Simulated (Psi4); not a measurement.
**FH2In (SMILES [F][InH2]), step by step**

Wanted: a geometry optimisation (singlet FH2In, B97-3c/def2-mTZVP), then the energy (doublet FH2In+, UB97-3c/def2-mTZVP), then a geometry optimisation (doublet FH2In+, UB97-3c/def2-mTZVP), then the energy (singlet FH2In, B97-3c/def2-mTZVP) of FH2In and its partners. 

The results are computed with Psi4 1.11.

## Step 1: Starting point

FH2In: 4 atoms, total charge 0, spin state singlet. As SMILES, `[F][InH2]`. The shape was changed from the relaxed one by the stated rule. The run starts from this shape.

Bond lengths: F1–In2 2.078 Å, In2–H3 1.691 Å, In2–H4 1.610 Å. Angles: F1–In2–H3 108.6°, F1–In2–H4 110.9°, H3–In2–H4 140.4°.

## Step 2: A geometry optimisation at B97-3c/def2-mTZVP (density fitting, core potential) (run 1)

calc.in

```
memory 1600 MB

molecule system {
  0 1
  F     -1.724858    -0.647316     0.307570
  In     0.180682     0.093654    -0.064622
  H      1.309407    -0.914979     0.689367
  H      0.112294     1.447046    -0.934384
  units angstrom
}

set {
  reference rks
}

optimize("b97-3c")
print_variables()
```

The run is started by

```bash
$ psi4 -n 1 calc.in calc.out
```

calc.out:

```text
Psi4 1.11 release

gradient() will perform analytic gradient computation.

   => Loading Basis Set <=

    Name: DEF2-MTZVP
    Role: ORBITAL
    Keyword: BASIS

    !!!  WARNING: ECP capability is in beta. Please check occupations closely.  !!!

   => B973C: Empirical Dispersion <=

        s6 =       1.000000
        s8 =       1.500000
        a1 =       0.370000
        a2 =       4.100000
        s9 =       1.000000

         ---------------------------------------------------------
                                   SCF
                              RKS Reference
                        1 Threads,   1525 MiB Core
         ---------------------------------------------------------

  ==> Geometry <==

    Molecular point group: c1
    Full point group: C1

    Geometry (in Angstrom), charge = 0, multiplicity = 1:

[... 82 lines left out ...]
    Weights Tolerance      =       1.00E-15
[... 111 lines left out ...]
    VV10 Nonlocal Energy =                  0.0000000000000000
[... 283 lines left out ...]
  Energy and wave function converged.
[... 228 lines left out ...]
   @DF-RKS iter   3:  -291.50579318717234   -4.77517e-06   3.74740e-05 DIIS
[... 142 lines left out ...]
	  Convergence Criteria     1.00e-06 *    3.00e-04 *             o    1.20e-03 *             o
[... 136 lines left out ...]
 Dipole Z            :         -2.4624497            2.2944009           -0.1680488
[... 214 lines left out ...]
    Empirical Dispersion Energy =          -0.0091452637389317
[... 225 lines left out ...]
  @DF-RKS Final Energy:  -291.50589929987092
[... 217 lines left out ...]
   @DF-RKS iter   5:  -291.50589945035654   -1.80194e-11   2.44274e-08 DIIS
[... 203 lines left out ...]
  "SCF TOTAL ENERGY"                   =>    -291.505899450357
[... 5 lines left out ...]
  Array Variable Map:
  ----------------------------------------------------------------------------
  "-D GRADIENT"                        =>      -0.003525541372 ... -0.001822446037 4 by 3
  "B973C DISPERSION CORRECTION GRADIENT" =>      -0.000149493339 ... -0.000057771459 4 by 3
  "CURRENT DIPOLE"                     =>       1.135509090822 ... -0.202669636263 1 by 3
  "CURRENT GRADIENT"                   =>       0.000051171618 ... -0.000017062018 4 by 3
  "DFT TOTAL GRADIENT"                 =>       0.000051171618 ... -0.000017062018 4 by 3
  "DISPERSION CORRECTION GRADIENT"     =>      -0.000149493339 ... -0.000057771459 4 by 3
  "SCF DIPOLE"                         =>       1.135509090822 ... -0.202669636263 1 by 3
  "SCF TOTAL ENERGIES"                 =>    -291.505824589603 ... -291.505899450357 1 by 7
  "SCF TOTAL GRADIENT"                 =>       0.000051171618 ... -0.000017062018 4 by 3

    Psi4 run time: 0:00:20.39

[set-up sections that repeat, and orbital energies of the middle runs, are left out above]
```

Standard output:

```text
Optimizer: Optimization complete!
```

Run time: 22 s. Hardware: 1 thread of Intel Xeon Platinum 8375C at 2.90GHz (Ice Lake), shared host; peak memory 0.4 GiB.

The path in brief:

```tsv
step	energy from the first frame kept (eV)	largest force (eV/Å)
0	0.0000	2.0236
1	-0.1190	0.1159
2	-0.1183	0.1399
3	-0.1199	0.0849
4	-0.1211	0.0251
5	-0.1211	0.0127
6	-0.1212	0.0118
```

After the run. Bond lengths: F1–In2 1.989 Å, In2–H3 1.706 Å, In2–H4 1.706 Å. Angles: F1–In2–H3 110.5°, F1–In2–H4 110.3°, H3–In2–H4 139.3°.

## Step 3: The doublet cation: the energy at UB97-3c/def2-mTZVP (density fitting, core potential) (run 2)

fh2in.dat

```
memory 1.6 GB

molecule system {
  1 2
  F     -1.664041    -0.606729     0.271025
  In     0.170503     0.086446    -0.057979
  H      1.330814    -0.922759     0.679698
  H      0.104965     1.511518    -0.993246
  symmetry c1
}

set {
  reference uks
}

result, w = energy("b97-3c", return_wfn=True)
```

The run is started by

```bash
$ psi4 -n 1 fh2in.dat fh2in.out
```

fh2in.out:

```text
Psi4 1.11 release

   => Loading Basis Set <=

    Name: DEF2-MTZVP
    Role: ORBITAL
    Keyword: BASIS

    !!!  WARNING: ECP capability is in beta. Please check occupations closely.  !!!

   => B973C: Empirical Dispersion <=

        s6 =       1.000000
        s8 =       1.500000
        a1 =       0.370000
        a2 =       4.100000
        s9 =       1.000000

         ---------------------------------------------------------
                                   SCF
                              UKS Reference
                        1 Threads,   1525 MiB Core
         ---------------------------------------------------------

  ==> Geometry <==

    Molecular point group: c1
    Full point group: C1

    Geometry (in Angstrom), charge = 1, multiplicity = 2:

[... 137 lines left out ...]
                           Total Energy        Delta E     RMS |[F,P]|
[... 4 lines left out ...]
   @DF-UKS iter   3:  -290.91316599149360   -6.31074e+00   1.16821e-02 ADIIS/DIIS
[... 3 lines left out ...]
   @DF-UKS iter   7:  -291.10818324105526   -9.99525e-03   1.85456e-04 ADIIS/DIIS
[... 3 lines left out ...]
   @DF-UKS iter  11:  -291.10825435575720   -7.19203e-07   2.48825e-06 DIIS
[... 11 lines left out ...]
   @S^2 Expected:                7.500000000E-01
[... 41 lines left out ...]
    Final Occupation by Irrep:
[... 12 lines left out ...]
    Two-Electron Energy =                 270.3208061294199069
[... 3 lines left out ...]
    Total Energy =                       -291.1082543670061682
[... 1 line left out ...]
  UHF NO Occupations:
  HONO-2 :   14  A 1.9991374
  HONO-1 :   15  A 1.9979054
  HONO-0 :   16  A 1.0000000
  LUNO+0 :   17  A 0.0020946
  LUNO+1 :   18  A 0.0008626
  LUNO+2 :   19  A 0.0001121
  LUNO+3 :   20  A 0.0001061

Computation Completed

Properties will be evaluated at   0.000000,   0.000000,   0.000000 [a0]

Properties computed using the SCF density matrix

 Multipole Moments:

 ------------------------------------------------------------------------------------
     Multipole            Electronic (a.u.)      Nuclear  (a.u.)        Total (a.u.)
 ------------------------------------------------------------------------------------

 L = 1.  Multiply by 2.5417464519 to convert [e a0] to [Debye]
 Dipole X            :         15.3226222          -14.1165109            1.2061113
 Dipole Y            :          5.7874028           -5.3306788            0.4567240
 Dipole Z            :         -2.7467950            2.5298218           -0.2169732
 Magnitude           :                                                    1.3078145

 ------------------------------------------------------------------------------------

	total time  =          5 seconds =       0.08 minutes

    Psi4 run time: 0:00:05.13
```

Wall time 6.3 s (1 thread of Intel Xeon Platinum 8375C at 2.90GHz (Ice Lake), shared host); peak memory 0.35 GiB.

## Step 4: The doublet cation: a geometry optimisation at UB97-3c/def2-mTZVP (density fitting, core potential) (run 3)

calc.dat

```
memory 1.6 GB

molecule {
  1 2
  F     -3.14458175    -1.14655164     0.51216302
  In     0.32220397     0.16335926    -0.10956443
  H      2.51487398    -1.74376179     1.28444307
  H      0.19835510     2.85635505    -1.87696291
  units bohr
  symmetry c1
}

set reference uks

E = optimize('b97-3c')
```

The run is started by

```bash
$ psi4 calc.dat calc.out -n 1
```

calc.out, shortened:

```text
[...]
    !!!  WARNING: ECP capability is in beta. Please check occupations closely.  !!!
[...]
   @DF-UKS iter   9:  -291.10825413252559   -1.74447e-06   8.90918e-06 DIIS
[...]
   @DF-UKS iter   6:  -291.11579033582785   -8.37190e-10   1.76681e-07 DIIS
[...]
    Final optimized geometry and variables:
    Molecular point group: c1
    Full point group: C1
    Geometry (in Bohr), charge = 1, multiplicity = 2:
    F           -2.891808098490    -1.074377303054     0.505305007721
    IN           0.433075883189     0.160374541039    -0.075312702696
    H            3.507626384728    -0.868703057984     0.804271281036
    H            1.629810348886     2.837096644690    -1.743190801444
    Psi4 run time: 0:00:44.33
[...]
```

On the terminal:

```text
Optimizer: Optimization complete!
```

Run time: 46 s. Hardware: 1 thread of Intel Xeon Platinum 8375C at 2.90GHz (Ice Lake), shared host; peak memory 0.38 GiB.

The path in brief:

```tsv
step	energy from the first frame kept (eV)	largest force (eV/Å)
0	0.0000	0.7729
1	-0.0367	0.5130
2	-0.0609	0.2958
3	-0.1375	0.2589
4	-0.2012	0.5964
5	-0.2034	0.2882
6	-0.2023	0.2054
7	-0.2051	0.0858
8	-0.2066	0.0285
9	-0.2066	0.0129
10	-0.2066	0.0166
```

After the run. Bond lengths: F1–In2 1.902 Å, In2–H3 1.778 Å, In2–H4 1.785 Å. Angles: F1–In2–H3 134.4°, F1–In2–H4 132.9°, H3–In2–H4 92.7°.

## Step 5: The energy at B97-3c/def2-mTZVP (density fitting, core potential) (run 4)

fh2in.dat

```
memory 1600 MB

molecule {
  0 1
  F     -1.608088    -0.575897     0.253939
  In     0.151365     0.077505    -0.053310
  H      1.778347    -0.467059     0.412146
  H      0.784649     1.493966    -0.935913
  units angstrom
}


e_tot = energy("b97-3c")
```

The run is started by

```bash
$ psi4 -n 1 fh2in.dat fh2in.out
```

fh2in.out, shortened:

```text
[...]
    !!!  WARNING: ECP capability is in beta. Please check occupations closely.  !!!
[...]
   @DF-RKS iter   2:  -290.30619401216717    9.79660e-01   2.95599e-02 DIIS/ADIIS
[...]
   @DF-RKS iter   8:  -291.48285509491808   -5.81372e-07   1.53835e-06 DIIS
[...]
  @DF-RKS Final Energy:  -291.48285509871710
[...]
 Multipole Moments:
 ------------------------------------------------------------------------------------
     Multipole            Electronic (a.u.)      Nuclear  (a.u.)        Total (a.u.)
 ------------------------------------------------------------------------------------
 L = 1.  Multiply by 2.5417464519 to convert [e a0] to [Debye]
 Dipole X            :         12.1632791          -11.7942450            0.3690341
 Dipole Y            :          4.4470605           -4.3331306            0.1139299
 Dipole Z            :         -2.0760625            2.0272535           -0.0488089
 Magnitude           :                                                    0.3892923
[...]
```

Wall time 4.8 s (1 thread of Intel Xeon Platinum 8375C at 2.90GHz (Ice Lake), shared host); peak memory 0.35 GiB.

## Step 6: What came out

| quantity | value |
| --- | --- |
| run 1, B97-3c/def2-mTZVP: total energy at the end | -291.50590 Eh |
| run 1, B97-3c/def2-mTZVP: dipole moment | 3.13 D |
| run 1, B97-3c/def2-mTZVP: HOMO energy | -7.30 eV |
| run 1, B97-3c/def2-mTZVP: LUMO energy | -2.46 eV |
| run 1, B97-3c/def2-mTZVP: HOMO–LUMO gap | 4.84 eV |
| doublet cation, run 2: total energy | -291.10825 Eh |
| doublet cation, run 2: HOMO energy (highest over α and β) | -15.26 eV |
| doublet cation, run 2: LUMO energy (lowest over α and β) | -14.31 eV |
| doublet cation, run 2: ⟨S²⟩ | 0.756 |
| doublet cation, run 3: total energy at the end | -291.11585 Eh |
| doublet cation, run 3: HOMO energy (highest over α and β) | -14.69 eV |
| doublet cation, run 3: LUMO energy (lowest over α and β) | -13.40 eV |
| doublet cation, run 3: ⟨S²⟩ | 0.759 |
| run 4, B97-3c/def2-mTZVP: total energy | -291.48286 Eh |
| run 4, B97-3c/def2-mTZVP: dipole moment | 0.99 D |
| run 4, B97-3c/def2-mTZVP: HOMO energy | -6.58 eV |
| run 4, B97-3c/def2-mTZVP: LUMO energy | -2.45 eV |
| run 4, B97-3c/def2-mTZVP: HOMO–LUMO gap | 4.13 eV |
| adiabatic ionisation energy (to the doublet cation, no zero-point term) | 10.614 eV |

What this shows: The adiabatic ionisation energy (to the doublet cation, no zero-point term) is 10.61 eV (245 kcal/mol). The optimisation (run 1, B97-3c/def2-mTZVP) took 7 steps and changed the energy by -0.121 eV. The optimisation (doublet cation, run 3) took 11 steps and changed the energy by -0.207 eV.
